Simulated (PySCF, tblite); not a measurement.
# C₅H₆BrFO₂: geometry, infrared bands and NMR shifts

What infrared bands and NMR shifts should C₅H₆BrFO₂ (`CC(=O)[C@@H]1OC[C@]1(F)Br`) show?

Programs: tblite 0.8.0 and PySCF 2.14.0, with density-fitted response routines of our own. Each step states its level of theory. These are calculated values for one molecule in the gas phase, unless marked as measured. Atoms are numbered from 0 throughout.

### Step 1. Starting geometry

15 atoms, charge 0, multiplicity 1; geometry from: force field or distance geometry start.

Bonds of the start (Å): C0–C1 1.51, C1–O2 1.26, C1–C3 1.54, C3–O4 1.45, O4–C5 1.45, C5–C6 1.54, C6–F7 1.35, C6–Br8 1.96, C6–C3 1.54, C0–H9 1.09, C0–H10 1.10, C0–H11 1.08, C3–H12 1.10, C5–H13 1.09, C5–H14 1.09.

### Step 2. Relaxing the molecule with GFN2-xTB

The job: settings as JSON, then the geometry in Å.

```
{"job": {"kind": "relax", "xc": "GFN2-xTB", "basis": "xTB"}, "charge": 0, "multiplicity": 1}
C      2.120100     0.622500    -0.073400
C      1.288300    -0.566600     0.336700
O      1.818300    -1.445700     1.063500
C     -0.163200    -0.656600    -0.172100
O     -0.613900     0.450300    -0.990500
C     -1.897700     0.438300    -0.317900
C     -1.327900    -0.434100     0.818200
F     -2.061200    -1.529600     1.128200
Br    -0.931800     0.571000     2.452000
H      2.209900     0.633600    -1.155900
H      1.625000     1.540600     0.270600
H      3.104000     0.563200     0.376600
H     -0.292800    -1.597100    -0.721100
H     -2.214800     1.447400    -0.051400
H     -2.666800    -0.029300    -0.927700
```

Run with:

```sh
OMP_NUM_THREADS=1 python probes_run.py task.json out
```

The driver reads the jobs from task.json and runs them one after another.

The log of the run:

```text
step      E/eV     max force
  0    -834.33350    3.819
  1    -834.41481    4.397
  2    -834.51764    0.798
  3    -834.53162    0.517
  4    -834.55044    0.270
  5    -834.55716    0.236
  6    -834.56550    0.162
  7    -834.56811    0.175
  8    -834.57022    0.140
  9    -834.57187    0.093
 10    -834.57360    0.109
 11    -834.57503    0.103
 12    -834.57640    0.130
 13    -834.57783    0.130
 14    -834.57941    0.105
 15    -834.58103    0.114
 16    -834.58260    0.102
 17    -834.58399    0.098
 18    -834.58515    0.092
 19    -834.58622    0.098
 20    -834.58745    0.090
 21    -834.58899    0.109
 22    -834.59066    0.107
 23    -834.59213    0.101
 24    -834.59324    0.092
 25    -834.59407    0.076
 26    -834.59491    0.080
 27    -834.59590    0.080
 28    -834.59688    0.103
 29    -834.59771    0.088
 30    -834.59850    0.075
 31    -834.59951    0.091
 32    -834.60069    0.107
 33    -834.60191    0.110
 34    -834.60315    0.103
 35    -834.60455    0.093
 36    -834.60600    0.087
 37    -834.60705    0.062
 38    -834.60749    0.046
 39    -834.60771    0.037
 40    -834.60795    0.037
 41    -834.60817    0.041
 42    -834.60834    0.035
 43    -834.60848    0.030
 44    -834.60859    0.025
 45    -834.60869    0.023
 46    -834.60877    0.027
 47    -834.60886    0.027
 48    -834.60893    0.018
 49    -834.60898    0.016
 50    -834.60902    0.016
 51    -834.60906    0.016
 52    -834.60911    0.017
 53    -834.60916    0.015
 54    -834.60920    0.014
 55    -834.60924    0.013
 56    -834.60929    0.018
 57    -834.60936    0.025
 58    -834.60944    0.029
 59    -834.60954    0.023
 60    -834.60963    0.024
 61    -834.60972    0.026
 62    -834.60981    0.024
 63    -834.60990    0.028
 64    -834.60998    0.022
 65    -834.61007    0.025
 66    -834.61017    0.024
 67    -834.61027    0.028
 68    -834.61039    0.035
 69    -834.61054    0.034
 70    -834.61070    0.035
 71    -834.61085    0.029
 72    -834.61097    0.026
 73    -834.61108    0.027
 74    -834.61121    0.034
 75    -834.61139    0.041
 76    -834.61156    0.032
 77    -834.61166    0.020
 78    -834.61171    0.018
 79    -834.61174    0.014
 80    -834.61176    0.014
 81    -834.61178    0.010
```

The steps of the relaxation: (not every step is listed)

```
step  energy from step 0 (eV)  largest force (eV/Å)
   0                   0.0000                3.8190
   1                  -0.0813                4.3973
   2                  -0.1841                0.7979
   3                  -0.1981                0.5171
   4                  -0.2169                0.2704
   5                  -0.2237                0.2363
   6                  -0.2320                0.1624
   7                  -0.2346                0.1752
   8                  -0.2367                0.1397
  14                  -0.2459                0.1051
  20                  -0.2540                0.0903
  26                  -0.2614                0.0801
  32                  -0.2672                0.1074
  38                  -0.2740                0.0457
  44                  -0.2751                0.0252
  50                  -0.2755                0.0157
  56                  -0.2758                0.0181
  62                  -0.2763                0.0237
  68                  -0.2769                0.0347
  74                  -0.2777                0.0341
  76                  -0.2781                0.0316
  77                  -0.2782                0.0200
  78                  -0.2782                0.0177
  79                  -0.2782                0.0144
  80                  -0.2783                0.0141
  81                  -0.2783                0.0103
```

Distances of close pairs at the start and the end, largest changes first:

```
  bond  before (Å)  after (Å)  change (Å)
 C1–O2       1.258      1.200      -0.057
 O4–C5       1.449      1.426      -0.023
 C3–O4       1.448      1.429      -0.019
 C5–C6       1.542      1.526      -0.016
 C0–C1       1.508      1.493      -0.015
C0–H10       1.098      1.089      -0.009
 C3–C6       1.545      1.537      -0.008
 C1–C3       1.541      1.533      -0.008
```

The end geometry stands in the next job.

### Step 3. Infrared spectrum with GFN2-xTB

The job: settings as JSON, then the geometry in Å.

```
{"job": {"kind": "ir", "xc": "GFN2-xTB", "basis": "xTB"}, "charge": 0, "multiplicity": 1}
C      1.942586     0.684319    -0.025806
C      1.304182    -0.611699     0.349674
O      1.805114    -1.469198     1.024093
C     -0.121674    -0.799682    -0.180949
O     -0.572227     0.167309    -1.132335
C     -1.732599     0.495482    -0.371126
C     -1.275409    -0.420169     0.760868
F     -2.120556    -1.423366     1.079519
Br    -0.796701     0.473191     2.428565
H      1.857214     0.831789    -1.100119
H      1.409044     1.499457     0.461452
H      2.982043     0.693566     0.287387
H     -0.234949    -1.828500    -0.548740
H     -1.796350     1.561543    -0.144973
H     -2.654132     0.153947    -0.851871
```

The log of the run:

```text
mode    cm-1     km/mol
  1      52.4      5.67
  2      65.1      4.11
  3      92.4      0.74
  4     106.9      0.56
  5     198.2      9.65
  6     252.7      0.85
  7     274.2      2.82
  8     291.4     18.02
  9     387.0     15.55
 10     437.8      5.19
 11     470.7     10.12
 12     518.7     11.61
 13     585.4      7.14
 14     739.2     13.94
 15     825.9     11.67
 16     937.2     34.62
 17     973.7     12.89
 18    1003.2      1.42
 19    1023.5     11.84
 20    1053.6     23.86
 21    1074.8     89.01
 22    1082.9     38.85
 23    1104.5     16.00
 24    1136.7     30.87
 25    1174.4     37.42
 26    1199.5    147.50
 27    1247.6     12.57
 28    1260.4     28.56
 29    1360.8     63.68
 30    1427.5     15.80
 31    1432.1     11.21
 32    1451.2      7.89
 33    1787.1    258.61
 34    2902.3      9.41
 35    2951.6     10.72
 36    2977.6     13.86
 37    3016.4      5.22
 38    3039.2      0.92
 39    3070.5      3.06
```

Which atoms move in the most intense modes:

```
cm⁻¹  km/mol                                 atoms
 937    34.6  H13 21 %, C5 20 %, C3 11 %, H12 10 %
1075    89.0    C6 29 %, O4 25 %, C5 20 %, C3 15 %
1083    38.9             C3 36 %, O4 20 %, C6 15 %
1137    30.9   H12 32 %, C6 19 %, C3 19 %, O4 15 %
1174    37.4            C1 49 %, H11 14 %, C0 10 %
1200   147.5  C6 29 %, H12 26 %, H13 13 %, C3 12 %
1361    63.7  H9 32 %, H10 30 %, C0 20 %, H11 18 %
1787   258.6                      C1 61 %, O2 37 %
```

### Step 4. Nuclear shieldings: PBE0/pcSseg-1

Settings changed since step 3:

```diff
@@ -1,2 +1,2 @@
-{"job": {"kind": "ir", "xc": "GFN2-xTB", "basis": "xTB"}, "charge": 0, "multiplicity": 1}
+{"job": {"kind": "nmr", "xc": "PBE0", "basis": "pcSseg-1"}, "charge": 0, "multiplicity": 1}
 C      1.942586     0.684319    -0.025806
```

With the program's defaults for keys left out, this is: GIAO PBE0/pcSseg-1 NMR shielding, non-relativistic, gas phase.

The log of the run:

```text
coarse grid: 63728 points
cycle   1  E = -3017.2144555951  dE =  3.501e-01  |g| = 1.266e+00  |ddm| = 3.632e+00
cycle   2  E = -3016.5375227590  dE =  6.769e-01  |g| = 2.189e+00  |ddm| = 2.822e+00
cycle   3  E = -3017.4169406948  dE = -8.794e-01  |g| = 3.793e-01  |ddm| = 2.321e+00
cycle   4  E = -3017.4376416028  dE = -2.070e-02  |g| = 1.769e-01  |ddm| = 3.974e-01
cycle   5  E = -3017.4428327651  dE = -5.191e-03  |g| = 4.644e-02  |ddm| = 1.637e-01
cycle   6  E = -3017.4431729109  dE = -3.401e-04  |g| = 1.048e-02  |ddm| = 4.077e-02
cycle   7  E = -3017.4431927898  dE = -1.988e-05  |g| = 2.540e-03  |ddm| = 1.112e-02
cycle   8  E = -3017.4431940998  dE = -1.310e-06  |g| = 9.909e-04  |ddm| = 3.374e-03
final grid: 135368 points
cycle   9  E = -3017.4432159632  dE =  2.610e-07  |g| = 1.659e-03  |ddm| = 2.891e-03
cycle  10  E = -3017.4432148540  dE =  1.109e-06  |g| = 2.963e-03  |ddm| = 3.620e-03
cycle  11  E = -3017.4432164661  dE = -1.612e-06  |g| = 3.390e-04  |ddm| = 2.373e-03
cycle  12  E = -3017.4432164877  dE = -2.158e-08  |g| = 2.695e-05  |ddm| = 2.919e-04
cycle  13  E = -3017.4432164878  dE = -1.164e-10  |g| = 6.737e-06  |ddm| = 2.633e-05
converged SCF energy = -3017.4432164878

GIAO shielding tensors (ppm)
atom      isotropic    diamagn.    paramagn.     s11        s22        s33       span
  0 C      157.315     251.052     -93.737    133.285    152.747    185.913     52.628
  1 C      -24.249     248.999    -273.248   -115.344    -48.758     91.354    206.698
  2 O     -337.702     397.309    -735.011   -948.059   -414.034    348.989   1297.049
  3 C       87.282     249.629    -162.348     72.950     83.510    105.385     32.435
  4 O      311.827     396.588     -84.761    265.366    299.191    370.924    105.559
  5 C       96.812     246.991    -150.179     73.515     84.188    132.732     59.216
  6 C       68.266     244.948    -176.681     42.928     57.607    104.264     61.336
  7 F      273.223     470.474    -197.251    231.317    260.744    327.606     96.289
  8 Br    1906.039    3122.705   -1216.667   1181.685   1654.749   2881.682   1699.998
  9 H       28.886      29.286      -0.400     24.192     29.639     32.826      8.634
 10 H       28.964      29.481      -0.517     25.032     30.053     31.807      6.775
 11 H       29.671      27.716       1.955     26.324     27.365     35.326      9.002
 12 H       26.403      30.164      -3.761     23.519     26.632     29.057      5.538
 13 H       26.620      28.889      -2.269     23.240     26.741     29.879      6.638
 14 H       26.245      27.978      -1.733     23.506     25.953     29.276      5.771
```

It took 55 s on 1 thread of Arm Neoverse V1, shared host; peak memory 1 GiB.

The references, computed at this level on geometries of the same kind, shield at (ppm): ¹H TMS 31.72, ¹³C TMS 186.9, ¹⁹F CFCl3 170.9, ¹⁷O H2O 336.1, ⁷⁹Br HBr 2622. Their shielding less the atom's gives the shift. The references are single molecules in the gas phase, so shifts against H2O, NH3, PH3, H3PO4 or CFCl3 are not on the usual liquid scales and can be off by tens of ppm. Atoms listed in one row are averaged.

```
       atoms                                         environment  σ (ppm)  δ (ppm)  δ scaled to CDCl3
          C1                              ketone carbonyl carbon    -24.2    211.2              204.2
          C6     fully substituted sp3 carbon bonded to Br and F     68.3    118.7               99.0
          C3                 sp3 CH bonded to O, α to a carbonyl     87.3     99.6               95.3
          C5                                 sp3 CH2 bonded to O     96.8     90.1               86.0
          C0                       methyl carbon α to a carbonyl    157.3     29.6               27.0
         H14                  hydrogen on an sp3 CH2 bonded to O    26.24     5.47               5.26
         H12  hydrogen on an sp3 CH bonded to O, α to a carbonyl    26.40     5.31               5.12
         H13                  hydrogen on an sp3 CH2 bonded to O    26.62     5.10               4.91
H9, H10, H11         hydrogen on a methyl carbon α to a carbonyl    29.17     2.54               2.50
          O2                                       ketone oxygen   -337.7    673.8                  –
          O4                                        ether oxygen    311.8     24.3                  –
          F7                           fluorine on an sp3 carbon    273.2   -102.3                  –
         Br8                                 bromine bonded to C     1906      716                  –
```

The scaled column applies a straight-line fit of computed shieldings to shifts measured in CDCl3, with any fitted terms for Cl, Br or S neighbours, and one for carbons that bear F (root-mean-square error 0.16 ppm for H, 1.9 ppm for C).

The run also stored atomic charges by several schemes (e):

```
atoms  Mulliken    IAO  Hirshfeld  ESP fit
   C0     -0.24  -0.48      -0.13    -0.42
   C1      0.17   0.39       0.16     0.47
   O2     -0.33  -0.39      -0.22    -0.46
   C3      0.15   0.01       0.02     0.37
   O4     -0.50  -0.41      -0.15    -0.49
   C5      0.20  -0.07      -0.01     0.32
   C6      0.02   0.25       0.11    -0.28
   F7     -0.26  -0.27      -0.08    -0.08
  Br8     -0.09  -0.04      -0.02     0.00
```

Mayer bond orders: C0–C1 1.01, C1–O2 2.03, C1–C3 0.91, C3–O4 0.93, O4–C5 0.92, C5–C6 0.95, C6–F7 0.94, C6–Br8 1.00, C6–C3 0.93.

Ring of atoms C3, O4, C5, C6: NICS(0) -1.6, NICS(1) 0.3, NICS(1)zz 2.2 ppm (means of both faces).

Orbitals, density, ELF and potential are computed afterwards from the orbital file.

Frontier orbitals at PBE0/pcSseg-1, with the share of their density that lies nearest to each atom:

```
orbital  energy (eV)                                  lies on
   HOMO        -7.51  O2 48 %; O4 14 %; C0, C3 about 9 % each
   LUMO        -1.04                 C1 38 %; O2 27 %; C6 8 %
```

ELF in a plane through or near 6 of the atoms.

Ten even steps from '0' (0.00) to '9' (1.00):
```
0000000000000000000000000000
0000000000000000000000000000
0000000000000000000000000000
0000000000000000011000000000
0000000000000000366200000000
0000000000000000589500000000
0000000133210010699621000000
0000144356530122676666300000
0002899822530011411688400000
0003999932751111588532000000
0002799868965557567200000000
0000253125217779414332000000
0000000257764236447686200000
0000003784473000138585100000
0000003796786100038862000000
0000001578886100024420000000
0000000135654000000000000000
0000000000000000000000000000
0000000000000000000000000000
0000000000000000000000000000
```
The map spans 11.3 Å across and 9.0 Å up, centred on the molecule. Atoms in the plane (x, y in Å): C0 (-2.0, 0.5), C1 (-1.2, -0.8), O2 (-1.6, -1.9), C5 (1.7, 0.8), F7 (2.3, -1.5), H11 (-3.0, 0.3).

On the surface of density 0.002 e/bohr³ the electrostatic potential runs from -1.52 V near O2 to 1.27 V near H14.

### Step 5. What came out

```
                                                              quantity                               value
                             strongest single infrared mode (GFN2-xTB)               1787 cm⁻¹, 259 km/mol
                                          zero-point energy (GFN2-xTB)                       64.3 kcal/mol
                                ¹³C shifts against TMS (PBE0/pcSseg-1)  211.2, 118.7, 99.6, 90.1, 29.6 ppm
¹H shifts against TMS (PBE0/pcSseg-1, means over atoms taken as alike)          5.47, 5.31, 5.10, 2.54 ppm
                                ¹⁷O shifts against H2O (PBE0/pcSseg-1)                     673.8, 24.3 ppm
                              ¹⁹F shifts against CFCl3 (PBE0/pcSseg-1)                          -102.3 ppm
                               ⁷⁹Br shifts against HBr (PBE0/pcSseg-1)                             716 ppm
                                 surface potential, least and greatest                  -1.52 V and 1.27 V
```

The optimisation took 81 steps and gained 0.278 eV; among the close pairs (by a distance rule), C1–O2 changed most, from 1.258 to 1.200 Å. All 39 modes are real, so the xTB geometry is a minimum. The strongest single mode, at 1787 cm⁻¹, moves mainly C1 and O2. GFN2-xTB is a fitted tight-binding method: band positions and strengths are rough. Its intensities can rank the bands wrongly. C6 stands next to heavy halogen, whose spin-orbit shielding this run leaves out, so the computed shift lies too far downfield, most of all for carbon beside Br or I. C1 (ketone carbonyl carbon) lies farthest downfield among carbon, at 211.2 ppm; the double bond to the heteroatom, with no lone-pair donor beside it, deshields it most. At PBE0/pcSseg-1: The widest tensor belongs to Br8: span 1700 ppm, with a paramagnetic part of -1217 ppm. At PBE0/pcSseg-1, counted by nearest atom on the grid, the HOMO lies on O2 48 %; O4 14 %, the LUMO on C1 38 %; O2 27 %. Spin-orbit coupling is left out, which matters for shieldings and couplings at and beside the heavy atoms.
